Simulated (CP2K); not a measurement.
# CH7AsO2Si (SMILES [SiH3]OCO[AsH2]): PM6

Aim: the energy difference between two shapes of CH7AsO2Si at PM6, from 2 runs. 

The calculation is run with CP2K 2026.2.

3 further runs of the same task are left out: 1 that didn't finish, 2 set aside as unsound or not needed.

## 1. Starting point

CH7AsO2Si has 12 atoms, charge 0, and is taken as a singlet. As SMILES, `[SiH3]OCO[AsH2]`. Geometry: a rough force-field guess. This is one conformer, not always the lowest.

Bond lengths: Si1–O2 1.667 Å, O2–C3 1.388 Å, C3–O4 1.472 Å, O4–As5 1.885 Å, Si1–H6 1.485 Å, Si1–H7 1.506 Å, Si1–H8 1.451 Å, C3–H9 1.082 Å, C3–H10 1.154 Å, As5–H11 1.582 Å, As5–H12 1.572 Å. Some angles: Si1–O2–C3 108.1°, O2–C3–O4 112.0°, C3–O4–As5 104.2°, O2–Si1–H6 113.6°, O2–Si1–H7 110.7°, O2–Si1–H8 111.4°, O2–C3–H9 115.4°, O2–C3–H10 110.2°, O4–C3–H9 109.6°, O4–C3–H10 102.8°.

## 2. Energy and gradient at PM6

qs.inp

```
&global
   project qs
   run_type ENERGY_FORCE
   print_level MEDIUM
&end
&force_eval
   method QS
   &dft
      &qs
         method PM6
         eps_default 1.0E-10
         &se
            &coulomb
               cutoff [angstrom] 50
               rc_range [angstrom] 0
            &end
            &exchange
               cutoff [angstrom] 50
               rc_range [angstrom] 0
            &end
         &end
      &end
      # cluster boundary conditions
      &poisson
         periodic NONE
         poisson_solver ANALYTIC
      &end
      &scf
         scf_guess ATOMIC
         eps_scf 1.0E-06
         max_scf 80
         added_mos 8
         &diagonalization
            algorithm STANDARD
         &end
         &mixing
            method DIRECT_P_MIXING
            alpha 0.4
         &end
      &end
      # extra output
      &print
         &moments
            periodic F
            reference COM
            max_moment 1
         &end
         &mo ON
            energies T
            occupation_numbers T
            ndigits 6
            &each
               qs_scf 0
            &end
            add_last NUMERIC
         &end
         &hirshfeld OFF
         &end
      &end
   &end
   &subsys
      &cell
         abc 17.6 16.5 15.5
         periodic NONE
      &end
      &coord
         SCALED T
         Si   0.41438068   0.57972424   0.54093226
         O    0.47795455   0.50630606   0.52499032
         C    0.54735795   0.54230000   0.50647419
         O    0.60794318   0.48189394   0.49435161
         As   0.58489773   0.43306364   0.38754516
         H    0.43460795   0.63562727   0.61245484
         H    0.40615909   0.63136667   0.46137742
         H    0.33974432   0.54673636   0.55957097
         H    0.54714773   0.58413636   0.45270645
         H    0.56846023   0.57894242   0.56515806
         H    0.53601136   0.36437273   0.43209355
         H    0.66025568   0.38239697   0.39489355
      &end
   &end
   # extra output
   &print
      &forces ON
      &end
   &end
&end
```

The run is started by

```bash
$ OMP_NUM_THREADS=1 cp2k.psmp qs.inp > qs.out
```

Log:

```text
CP2K| version string:                                       CP2K version 2026.2
[...]
 GLOBAL| Method name                                                        CP2K
[...]
 GLOBAL| Run type                                                   ENERGY_FORCE
[...]
                             - Atoms:                                         12
[...]
                             - Spherical basis functions:                     37
[...]
 Number of electrons:                                                         32
[...]
     1 P_Mix/Diag. 0.40E+00    0.0     0.82615763       -29.7490137061 -2.97E+01
[...]
    18 DIIS/Diag.  0.28E-06    0.0     0.00000070       -36.6996696084 -5.94E-11
  *** SCF run converged in    18 steps ***
  Core-core repulsion energy [eV]:                           2262.59859027409175
  Core Hamiltonian energy [eV]:                             -1628.85885752657191
  Two-electron integral energy [eV]:                        -3264.77705974057517
  Electronic energy [eV]:                                   -3261.24738739685972
  Total energy [eV]:                                         -998.64879712276786
  Atomic reference energy [eV]:                               995.76848168059053
  Heat of formation [kcal/mol]:                               -66.42165728786325
[...]
 SE_DIPOLE| Moment [Debye]          0.02796963      -0.07187842       2.42662595
 SE_DIPOLE| Derivative [a.u.]       0.00000000       0.00000000       0.00000000
 ENERGY| Total FORCE_EVAL ( QS ) energy [hartree]            -36.699669608395041
 FORCES| Atomic forces [hartree/bohr]
 FORCES|   Atom     x               y               z               |f|
 FORCES|      1 -4.59536706E-02  3.51629609E-02  2.88677915E-03   5.79353705E-02
 FORCES|      2 -4.49120211E-03 -1.41132045E-02 -1.61739217E-03   1.48986374E-02
 FORCES|      3  8.75056572E-02  8.17560578E-04  2.76180715E-02   9.17641887E-02
 FORCES|      4 -4.70861058E-02  3.64222021E-02  5.49375311E-03   5.97817655E-02
 FORCES|      5  1.45163191E-02 -5.03091833E-02  3.69671475E-03   5.24919341E-02
 FORCES|      6  3.96076731E-03 -7.28313336E-03 -4.16794097E-03   9.27919399E-03
 FORCES|      7  5.55754264E-03 -9.54902420E-03  8.07212536E-03   1.36831777E-02
 FORCES|      8 -8.16016451E-04 -7.89949975E-03  7.87865139E-04   7.98052070E-03
 FORCES|      9 -4.39034286E-03  4.79330105E-03 -1.66674388E-02   1.78900632E-02
 FORCES|     10 -1.81004251E-03 -1.35545097E-02 -6.37136023E-03   1.50862592E-02
 FORCES|     11  8.30958690E-03  1.46854991E-02 -1.36104898E-02   2.16785274E-02
 FORCES|     12 -1.53024928E-02  1.08270310E-02 -6.12068703E-03   1.97193736E-02
 FORCES| Sum    -1.23512311E-15 -1.79023463E-15 -2.22044605E-16
[...]
```

It took 1.2 s on 1 thread of Intel Xeon Platinum 8259CL at 2.50GHz (Skylake/Cascade Lake), shared host; peak memory 0.19 GiB.

## 3. The distorted shape

gas.inp

```
&GLOBAL
  PROJECT_NAME gas
  RUN_TYPE ENERGY_FORCE
  PRINT_LEVEL MEDIUM
&END GLOBAL

&FORCE_EVAL
  METHOD QS
  &DFT
    &QS
      METHOD PM6
      EPS_DEFAULT 1.0E-10
      &SE
        &COULOMB
          CUTOFF [angstrom] 50
          RC_RANGE [angstrom] 0
        &END COULOMB
        &EXCHANGE
          CUTOFF [angstrom] 50
          RC_RANGE [angstrom] 0
        &END EXCHANGE
      &END SE
    &END QS
    &POISSON
      PERIODIC NONE
      POISSON_SOLVER ANALYTIC
    &END POISSON
    &SCF
      SCF_GUESS ATOMIC
      EPS_SCF 1.0E-06
      MAX_SCF 80
      ADDED_MOS 8
      &DIAGONALIZATION
        ALGORITHM STANDARD
      &END DIAGONALIZATION
      &MIXING
        METHOD DIRECT_P_MIXING
        ALPHA 0.4
      &END MIXING
    &END SCF
    &PRINT
      &MOMENTS
        PERIODIC F
        REFERENCE COM
        MAX_MOMENT 1
      &END MOMENTS
      &MO ON
        ENERGIES T
        OCCUPATION_NUMBERS T
        NDIGITS 6
        &EACH
          QS_SCF 0
        &END EACH
        ADD_LAST NUMERIC
      &END MO
      &HIRSHFELD OFF
      &END HIRSHFELD
    &END PRINT
  &END DFT
  &SUBSYS
    &CELL
      ABC 17.7 16.5 15.5
      PERIODIC NONE
    &END CELL
    &COORD
      SCALED T
      Si   0.41526031   0.58093973   0.54094058
      O    0.47696833   0.50711367   0.52467503
      C    0.54704472   0.54255470   0.50565735
      O    0.60675805   0.48230258   0.49308090
      As   0.58397088   0.43482488   0.38706432
      H    0.43619766   0.63552809   0.61293568
      H    0.40735472   0.63191530   0.46014071
      H    0.33934534   0.54698452   0.55833110
      H    0.54433025   0.58502379   0.45196832
      H    0.56787811   0.58050524   0.56523626
      H    0.53358229   0.36447191   0.43208394
      H    0.66065466   0.38363367   0.39254232
    &END COORD
  &END SUBSYS
  &PRINT
    &FORCES ON
    &END FORCES
  &END PRINT
&END FORCE_EVAL
```

The run is started by

```bash
$ OMP_NUM_THREADS=1 cp2k.psmp -i gas.inp -o gas.out
```

Log:

```text
CP2K| version string:                                       CP2K version 2026.2
[...]
 GLOBAL| Method name                                                        CP2K
[...]
 GLOBAL| Run type                                                   ENERGY_FORCE
[...]
                             - Atoms:                                         12
[...]
                             - Spherical basis functions:                     37
[...]
 Number of electrons:                                                         32
[...]
     1 P_Mix/Diag. 0.40E+00    0.0     0.82679144       -29.7740954231 -2.98E+01
[...]
    18 DIIS/Diag.  0.32E-06    0.0     0.00000071       -36.6952065800 -7.10E-11
  *** SCF run converged in    18 steps ***
  Core-core repulsion energy [eV]:                           2260.43255658134467
  Core Hamiltonian energy [eV]:                             -1628.08206102768827
  Two-electron integral energy [eV]:                        -3261.75569499283756
  Electronic energy [eV]:                                   -3258.95990852410659
  Total energy [eV]:                                         -998.52735194276238
  Atomic reference energy [eV]:                               995.76848168059053
  Heat of formation [kcal/mol]:                               -63.62106468350290
[...]
 SE_DIPOLE| Moment [Debye]         -0.16315248      -0.13447165       2.37068482
 SE_DIPOLE| Derivative [a.u.]       0.00000000       0.00000000       0.00000000
 ENERGY| Total FORCE_EVAL ( QS ) energy [hartree]            -36.695206579957137
 FORCES| Atomic forces [hartree/bohr]
 FORCES|   Atom     x               y               z               |f|
 FORCES|      1 -5.77766051E-02  3.35843846E-02  1.06214808E-03   6.68369295E-02
 FORCES|      2  7.17476478E-03 -1.60369189E-02 -2.19132976E-03   1.77048565E-02
 FORCES|      3  7.84059362E-02  6.55381705E-03  3.27309793E-02   8.52159630E-02
 FORCES|      4 -4.55354005E-02  4.12425210E-02  1.39199846E-02   6.29935251E-02
 FORCES|      5  1.33066987E-02 -6.59810883E-02 -1.40502513E-03   6.73241884E-02
 FORCES|      6  3.36504893E-03 -5.97408027E-03 -3.78609119E-03   7.83247571E-03
 FORCES|      7  5.82941183E-03 -9.72152726E-03  1.13197134E-02   1.60195520E-02
 FORCES|      8  7.44722129E-03 -3.42581857E-03 -3.36146879E-05   8.19746716E-03
 FORCES|      9 -9.41380055E-04  2.24607335E-03 -1.46293503E-02   1.48306753E-02
 FORCES|     10 -3.54572956E-03 -1.96219938E-02 -1.36640684E-02   2.41723314E-02
 FORCES|     11  1.60040312E-02  2.23379085E-02 -1.82313382E-02   3.29771567E-02
 FORCES|     12 -2.37339977E-02  1.47967226E-02 -5.09200766E-03   2.84284046E-02
 FORCES| Sum     2.77555756E-16  5.55111512E-16 -1.01307851E-15
[...]
```

It took 1.3 s on 1 thread of Intel Xeon Platinum 8259CL at 2.50GHz (Skylake/Cascade Lake), shared host; peak memory 0.19 GiB.

## 4. What came out

At PM6:

| quantity | value |
| --- | --- |
| first shape: total energy | -36.69967 Eh |
| first shape: dipole moment | 2.43 D |
| first shape: HOMO energy | -9.73 eV |
| first shape: LUMO energy | -0.16 eV |
| first shape: HOMO–LUMO gap | 9.57 eV |
| first shape: heat of formation at this unrelaxed shape | -66.4 kcal/mol |
| first shape: largest force on an atom | 4.719 eV/Å |
| distorted shape: total energy | -36.69521 Eh |
| distorted shape: dipole moment | 2.38 D |
| distorted shape: HOMO energy | -9.73 eV |
| distorted shape: LUMO energy | -0.14 eV |
| distorted shape: HOMO–LUMO gap | 9.59 eV |
| distorted shape: heat of formation at this unrelaxed shape | -63.6 kcal/mol |
| distorted shape: largest force on an atom | 4.382 eV/Å |
| energy change with the atoms displaced | 0.121 eV |

In words: With the atoms displaced the energy rises by 0.12 eV (11.7 kJ/mol). The first shape isn't relaxed at this level, so the change isn't measured from a minimum. The largest force (first shape) is 4.72 eV/Å: the shape isn't a stationary point for this species at this level.
